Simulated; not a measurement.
# Na started in the widest void in zincblende AlN, 65 atoms, charge +1

How high is the barrier for this jump? The start is relaxed, a band joins it to the far end, and PBEsol and HSE06 are the levels used.

Program: an electronic-structure code, PAW, plane waves. These are calculated values, not measurements.

### Step 1. Starting point

65 atoms (32 Al, 32 N, 1 Na); a = 8.755 Å, b = 8.755 Å, c = 8.755 Å, α = 90.00°, β = 90.00°, γ = 90.00°. All atoms were shaken off their sites by about 0.02 Å along each axis. Defect site 1: (0.375, 0.375, 0.375).

The runs, in order: (2) PBEsol relaxation at the single k point (¼, ¼, ¼), on 1 × NVIDIA GB200 with 8 threads of Arm Neoverse-V2; (3) HSE06 single point at the single k point (¼, ¼, ¼), on 1 × NVIDIA GB200 with 8 threads of Arm Neoverse-V2; (4) PBEsol band at the single k point (¼, ¼, ¼), on 1 × NVIDIA GB200 with 8 threads of Arm Neoverse-V2; (5) HSE06 single point at the single k point (¼, ¼, ¼), on 1 × NVIDIA GB200 with 8 threads of Arm Neoverse-V2.

### Step 2. PBEsol relaxation in the fixed cell

The input, in.yaml:

```yaml
crystal:
  lattice:
    - [8.755444, 0.000000, 0.000000]
    - [0.000000, 8.755444, 0.000000]
    - [0.000000, 0.000000, 8.755444]
  atoms:
    - { symbol: Al, position: [0.995611, 0.000546, 0.997852] }
    - { symbol: Al, position: [0.996688, 0.000165, 0.502603] }
    - { symbol: Al, position: [0.000311, 0.504779, 0.000344] }
    - { symbol: Al, position: [0.998163, 0.501192, 0.504373] }
    - { symbol: Al, position: [0.496343, 0.003960, 0.998254] }
    - { symbol: Al, position: [0.500626, 0.002262, 0.497708] }
    - { symbol: Al, position: [0.503801, 0.497166, 0.996067] }
    - { symbol: Al, position: [0.499380, 0.500684, 0.503373] }
    - { symbol: Al, position: [0.251525, 0.249980, 0.998110] }
    - { symbol: Al, position: [0.250293, 0.250380, 0.501831] }
    - { symbol: Al, position: [0.248267, 0.748216, 0.000322] }
    - { symbol: Al, position: [0.247455, 0.748546, 0.501656] }
    - { symbol: Al, position: [0.749425, 0.252452, 0.001211] }
    - { symbol: Al, position: [0.749831, 0.247521, 0.500800] }
    - { symbol: Al, position: [0.753683, 0.752838, 0.005435] }
    - { symbol: Al, position: [0.749178, 0.757296, 0.499784] }
    - { symbol: Al, position: [0.250553, 0.998627, 0.250120] }
    - { symbol: Al, position: [0.250777, 0.001972, 0.748563] }
    - { symbol: Al, position: [0.251928, 0.499965, 0.245917] }
    - { symbol: Al, position: [0.248881, 0.498954, 0.748362] }
    - { symbol: Al, position: [0.749052, 0.001955, 0.247316] }
    - { symbol: Al, position: [0.751983, 0.997002, 0.750791] }
    - { symbol: Al, position: [0.752079, 0.497361, 0.249933] }
    - { symbol: Al, position: [0.751895, 0.500287, 0.750444] }
    - { symbol: Al, position: [0.997526, 0.251356, 0.249438] }
    - { symbol: Al, position: [0.004889, 0.250687, 0.749478] }
    - { symbol: Al, position: [0.999189, 0.752682, 0.246565] }
    - { symbol: Al, position: [0.999399, 0.749552, 0.749983] }
    - { symbol: Al, position: [0.501164, 0.250595, 0.247348] }
    - { symbol: Al, position: [0.498507, 0.249002, 0.752986] }
    - { symbol: Al, position: [0.498952, 0.750263, 0.251038] }
    - { symbol: Al, position: [0.498282, 0.751926, 0.749365] }
    - { symbol: N, position: [0.123155, 0.122992, 0.129979] }
    - { symbol: N, position: [0.125482, 0.124876, 0.628058] }
    - { symbol: N, position: [0.124005, 0.627454, 0.124549] }
    - { symbol: N, position: [0.125842, 0.625990, 0.626178] }
    - { symbol: N, position: [0.627203, 0.125450, 0.122341] }
    - { symbol: N, position: [0.623279, 0.127037, 0.625643] }
    - { symbol: N, position: [0.624614, 0.622044, 0.127316] }
    - { symbol: N, position: [0.624067, 0.618542, 0.625736] }
    - { symbol: N, position: [0.372704, 0.371551, 0.124648] }
    - { symbol: N, position: [0.377669, 0.370958, 0.625631] }
    - { symbol: N, position: [0.376393, 0.878692, 0.127470] }
    - { symbol: N, position: [0.374998, 0.876495, 0.619666] }
    - { symbol: N, position: [0.876223, 0.374289, 0.128645] }
    - { symbol: N, position: [0.877162, 0.369736, 0.624775] }
    - { symbol: N, position: [0.876477, 0.880743, 0.122506] }
    - { symbol: N, position: [0.871132, 0.874810, 0.621053] }
    - { symbol: N, position: [0.377556, 0.126676, 0.372729] }
    - { symbol: N, position: [0.373477, 0.124505, 0.873924] }
    - { symbol: N, position: [0.375257, 0.627110, 0.376952] }
    - { symbol: N, position: [0.370768, 0.622356, 0.874996] }
    - { symbol: N, position: [0.878341, 0.126490, 0.374805] }
    - { symbol: N, position: [0.876453, 0.127184, 0.875160] }
    - { symbol: N, position: [0.873952, 0.627821, 0.376763] }
    - { symbol: N, position: [0.876705, 0.623264, 0.874074] }
    - { symbol: N, position: [0.123544, 0.375463, 0.372058] }
    - { symbol: N, position: [0.124255, 0.375465, 0.875687] }
    - { symbol: N, position: [0.124106, 0.873860, 0.372835] }
    - { symbol: N, position: [0.128525, 0.874618, 0.874605] }
    - { symbol: N, position: [0.623433, 0.373552, 0.373707] }
    - { symbol: N, position: [0.627711, 0.375072, 0.870405] }
    - { symbol: N, position: [0.624294, 0.873342, 0.375015] }
    - { symbol: N, position: [0.627433, 0.871125, 0.874725] }
    - { symbol: Na, position: [0.376619, 0.373036, 0.375309] }
  symmetry: { detect: false }
kpoints:
  mp_grid: { grid: [1, 1, 1], shift: [0.25, 0.25, 0.25] }
hamiltonian:
  xc: pbesol
total_charge: 1
scf:
  occupations: { method: fermi_dirac, width: 0.01 }
relax:
  f_tol: 0.03
  max_steps: 80
  escape_saddle: false
  adjacent_minimum: "off"
output:
  forces: true
  eigenvalues: true
  populations: true
  charged_corrections: { epsilon: 8.5 }
```

The run is started by

```bash
dft run in.yaml --threads 8 --pin off --max-ram 118750MiB --runs-dir r --events-out ev --progress --plain --backend cuda --devices 0, --max-vram 170GiB
```

The runs that follow: Single point with HSE06; Elastic band between the two sites; HSE06 single point.

Before running it: what results should come out? Wanted: for each run, top filled to lowest empty.

As calculated:

| level | time | top filled to lowest empty (eV) |
| --- | --- | --- |
| PBEsol, relaxation | 3.1 s (GPU) | 4.02 |
| HSE06 | 7.5 s (GPU) | 5.42 |
| HSE06, at the band's top | 7.8 s (GPU) | 5.39 |

```
                   quantity                             value
                 relaxation  4 recorded steps, 3.77 eV gained
              largest shift    0.23 Å (Al10 and others alike)
barrier forwards, backwards                     1.35, 1.41 eV
                       jump                      Na by 1.89 Å
            band iterations                                 5
    top less start by HSE06                           1.42 eV
```

**Reading.** The relaxation lowers the energy by 3.77 eV; the largest shift is 0.23 Å (Al10 and others alike). The PBEsol barrier is 1.35 eV forwards and 1.41 eV back, about 52 times kT at 300 K, without charge corrections. The cell's size and k points aren't converged for it. The program's check left the order of the top open. On the same two geometries HSE06 gives 1.42 eV. At the same k points, PBEsol gives a spacing 1.40 eV smaller than the 5.42 eV of HSE06. In a defect cell this spacing can involve defect levels, so it need not be the gap.
